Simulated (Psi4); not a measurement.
# InHClF (SMILES [F][InH][Cl]): wB97X-D/def2-QZVPPD (density fitting, core potential, sweep point 7)

What is the vertical ionisation energy of InHClF at wB97X-D/def2-QZVPPD (density fitting, core potential, sweep point 7)? The job is set up through a Python script.

Program for the calculation: Psi4 1.11.

### Step 1. The molecule

InHClF: 4 atoms, total charge 0, spin state singlet. SMILES: `[F][InH][Cl]`. The shape is that of a PBE0-D4/def2-TZVP optimisation.

Bond lengths: F1–In2 1.939 Å, In2–Cl3 2.305 Å, In2–H4 1.688 Å. Angles: F1–In2–Cl3 109.3°, F1–In2–H4 121.8°, Cl3–In2–H4 128.9°.

### Step 2. The energy at wB97X-D/def2-QZVPPD (density fitting, core potential, sweep point 7)

File run.py:

```python
import psi4

psi4.set_memory(1600000000)
psi4.set_num_threads(1)
psi4.set_output_file('psi4.out', False)

m = psi4.geometry("""
0 1
F     -1.569200    -0.190500     0.987800
In    -0.021100     0.130300    -0.135600
Cl     1.671100    -1.313100     0.468200
H     -0.025300     1.312800    -1.340700
symmetry c1
""")

psi4.set_options({
    'puream': True,
    'scf_type': 'df',
    'dft_radial_points': 99,
    'dft_spherical_points': 590,
})

e, wfn = psi4.energy('wb97x-d/def2-QZVPPD', return_wfn=True)
print('E =', round(e, 9))
```

Run with:

```sh
$ python run.py
```

psi4.out, shortened:

```text
[...]
    !!!  WARNING: ECP capability is in beta. Please check occupations closely.  !!!
[...]
  Running in c1 symmetry.
[...]
  Nuclear repulsion =  167.456036724742745
[...]
  Multiplicity = 1
[...]
  Nalpha       = 24
  Nbeta        = 24
[...]
    Number of basis functions: 266
[...]
   @DF-RKS iter   1:  -750.77152321098959   -1.27176e+00   2.93630e-03 DIIS/ADIIS
[...]
   @DF-RKS iter   8:  -750.96494776580346   -1.13564e-07   5.84012e-07 DIIS
[...]
    Orbital Energies [Eh]
    ---------------------
    Doubly Occupied:
       1A   -101.692640     2A    -24.749899     3A     -9.575546
       4A     -7.319779     5A     -7.315437     6A     -7.314727
       7A     -4.827474     8A     -3.232672     9A     -3.222158
      10A     -3.220281    11A     -1.216483    12A     -0.937671
      13A     -0.904277    14A     -0.902923    15A     -0.900985
      16A     -0.895603    17A     -0.866111    18A     -0.554384
      19A     -0.475040    20A     -0.465930    21A     -0.465846
      22A     -0.427723    23A     -0.413886    24A     -0.404576
[...]
  @DF-RKS Final Energy:  -750.96494776580346
   => Energetics <=
    Nuclear Repulsion Energy =            167.4560367247427450
    One-Electron Energy =               -1445.1744444536702758
    Two-Electron Energy =                 566.6324608877425817
    DFT Exchange-Correlation Energy =     -39.8784094963480271
    Empirical Dispersion Energy =          -0.0005914282704622
    VV10 Nonlocal Energy =                  0.0000000000000000
    Total Energy =                       -750.9649477658034584
[...]
 Multipole Moments:
 ------------------------------------------------------------------------------------
     Multipole            Electronic (a.u.)      Nuclear  (a.u.)        Total (a.u.)
 ------------------------------------------------------------------------------------
 L = 1.  Multiply by 2.5417464519 to convert [e a0] to [Debye]
 Dipole X            :        -11.9071246           12.1355868            0.2284623
 Dipole Y            :         20.7882332          -20.0226066            0.7656266
 Dipole Z            :        -15.1040244           14.2048263           -0.8991982
 Magnitude           :                                                    1.2028867
[...]
```

On the terminal:

```text
E = -750.964947766
```

Wall time 31 s (1 thread of Intel Xeon Platinum 8375C at 2.90GHz (Ice Lake), shared host); peak memory 1.3 GiB.

### Step 3. The doublet cation at the same level

File job.py:

```python
import psi4

psi4.set_memory(1600000000)
psi4.set_num_threads(1)
psi4.core.set_output_file('run.log', False)

geom = psi4.geometry("""
1 2
F     -1.569200    -0.190500     0.987800
In    -0.021100     0.130300    -0.135600
Cl     1.671100    -1.313100     0.468200
H     -0.025300     1.312800    -1.340700
symmetry c1
""")

psi4.set_options({
    'reference': 'uks',
    'puream': True,
    'scf_type': 'df',
    'dft_radial_points': 99,
    'dft_spherical_points': 590,
    'maxiter': 150,
})

E, wfn = psi4.energy("wb97x-d/def2-QZVPPD", return_wfn=True)
print(f'total energy {E:.8f} hartree = {E * 27.211386:.5f} eV')
```

Run with:

```sh
$ python job.py
```

run.log, shortened:

```text
[...]
    !!!  WARNING: ECP capability is in beta. Please check occupations closely.  !!!
[...]
  Running in c1 symmetry.
[...]
  Nuclear repulsion =  167.456036724742745
[...]
  Multiplicity = 2
[...]
  Nalpha       = 24
  Nbeta        = 23
[...]
    Number of basis functions: 266
[...]
   @DF-UKS iter   1:  -750.35905508677558   -8.59294e-01   2.74029e-03 ADIIS/DIIS
[...]
   @DF-UKS iter  16:  -750.53745535771043   -6.32481e-07   3.78259e-07 DIIS
[...]
   @S^2 Observed:                7.571488231E-01
[...]
    Orbital Energies [Eh]
    ---------------------
    Alpha Occupied:
       1A   -102.036249     2A    -24.958787     3A     -9.915467
       4A     -7.669822     5A     -7.654488     6A     -7.650744
       7A     -5.059192     8A     -3.461770     9A     -3.456396
      10A     -3.451351    11A     -1.420639    12A     -1.243765
      13A     -1.136436    14A     -1.133780    15A     -1.128682
      16A     -1.127941    17A     -1.118267    18A     -0.797863
      19A     -0.755841    20A     -0.714052    21A     -0.712071
      22A     -0.671877    23A     -0.661946    24A     -0.650919
    Alpha Virtual:
      25A     -0.225582    26A     -0.204361    27A     -0.130197
[...]
  @DF-UKS Final Energy:  -750.53745535771043
   => Energetics <=
    Nuclear Repulsion Energy =            167.4560367247427450
    One-Electron Energy =               -1432.7791142667892927
    Two-Electron Energy =                 554.4799087705722513
    DFT Exchange-Correlation Energy =     -39.6936951579655926
    Empirical Dispersion Energy =          -0.0005914282704622
    VV10 Nonlocal Energy =                  0.0000000000000000
    Total Energy =                       -750.5374553577104280
[...]
 Multipole Moments:
 ------------------------------------------------------------------------------------
     Multipole            Electronic (a.u.)      Nuclear  (a.u.)        Total (a.u.)
 ------------------------------------------------------------------------------------
 L = 1.  Multiply by 2.5417464519 to convert [e a0] to [Debye]
 Dipole X            :        -10.5616584           12.1355868            1.5739285
 Dipole Y            :         19.9599935          -20.0226066           -0.0626131
 Dipole Z            :        -14.9504083           14.2048263           -0.7455820
 Magnitude           :                                                    1.7427173
[...]
```

The script printed:

```text
total energy -750.53745536 hartree = -20423.16441 eV
```

It took 85 s on 1 thread of Intel Xeon Platinum 8375C at 2.90GHz (Ice Lake), shared host; peak memory 1.4 GiB.

### Step 4. Outcome

Level: wB97X-D/def2-QZVPPD (density fitting, core potential, sweep point 7).

| quantity | value |
| --- | --- |
| singlet InHClF: total energy | -750.96495 Eh |
| singlet InHClF: dipole moment | 3.06 D |
| singlet InHClF: HOMO energy | -11.01 eV |
| singlet InHClF: LUMO energy | -0.32 eV |
| singlet InHClF: HOMO–LUMO gap | 10.69 eV |
| singlet InHClF: dispersion energy | -1.55 kJ/mol |
| doublet cation: total energy | -750.53746 Eh |
| doublet cation: HOMO energy (highest over α and β) | -17.37 eV |
| doublet cation: LUMO energy (lowest over α and β) | -12.24 eV |
| doublet cation: dispersion energy | -1.55 kJ/mol |
| doublet cation: ⟨S²⟩ | 0.757 |
| vertical ionisation energy (to the doublet cation) | 11.633 eV |

What this shows: The vertical ionisation energy comes to 11.63 eV (268 kcal/mol). −ε(HOMO) before ionisation, 11.01 eV, is 0.62 eV below this ionisation energy.
